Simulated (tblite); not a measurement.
**C₆H₁₆P₂: geometry, infrared bands and NMR shifts**

The runs use tblite 0.8.0 and PySCF 2.14.0, with density-fitted response routines of our own; the level of theory stands in each step. All values are computed, except where a source is named. Atoms are numbered from 0 throughout.

### 1 The molecule as given

24 atoms, charge 0, multiplicity 1; geometry from: force field or distance geometry start.

Bonds of the start (Å): C0–P1 1.86, P1–C2 1.85, C2–P3 1.84, P1–C4 1.86, C4–C5 1.51, C4–C6 1.50, C4–C7 1.53, C0–H8 1.11, C0–H9 1.09, C0–H10 1.12, C2–H11 1.11, C2–H12 1.12, P3–H13 1.46, P3–H14 1.47, C5–H15 1.12, C5–H16 1.11, C5–H17 1.10, C6–H18 1.12, C6–H19 1.10, C6–H20 1.12, C7–H21 1.10, C7–H22 1.10, C7–H23 1.13.

### 2 Geometry optimisation with GFN2-xTB

The job: settings as JSON, then the geometry in Å.

```
{"job": {"kind": "relax", "xc": "GFN2-xTB", "basis": "xTB"}, "charge": 0, "multiplicity": 1}
C      0.704200    -2.072100    -1.075800
P      0.634400    -0.710900     0.185700
C      1.795600     0.673600    -0.204000
P      3.397000     0.595700     0.696600
C     -1.067700     0.042100     0.269600
C     -2.110600    -0.913800    -0.248400
C     -1.289500     0.425800     1.703000
C     -1.022600     1.285800    -0.622800
H      0.937500    -3.050000    -0.603900
H      1.465100    -1.865000    -1.833900
H     -0.268900    -2.202400    -1.609900
H      2.003200     0.637500    -1.294300
H      1.336200     1.665900     0.042300
H      4.336000     1.427300    -0.048900
H      3.318300     1.195000     2.034900
H     -3.133300    -0.569000     0.056700
H     -1.934600    -1.915100     0.200600
H     -2.097900    -1.046700    -1.344000
H     -0.934400    -0.393300     2.383800
H     -2.337500     0.682500     1.933100
H     -0.682200     1.340800     1.907600
H     -0.644400     2.166700    -0.082200
H     -0.354500     1.060200    -1.470000
H     -2.061300     1.559100    -0.968000
```

Command:

```sh
OMP_NUM_THREADS=1 python probes_run.py task.json out
```

This one command runs all jobs of the session in turn.

**Question.** How long does this first job take on 1 thread of Arm Neoverse V2, shared host, and how much memory does it need?

About 1.1 s, with a peak of 0.18 GiB.
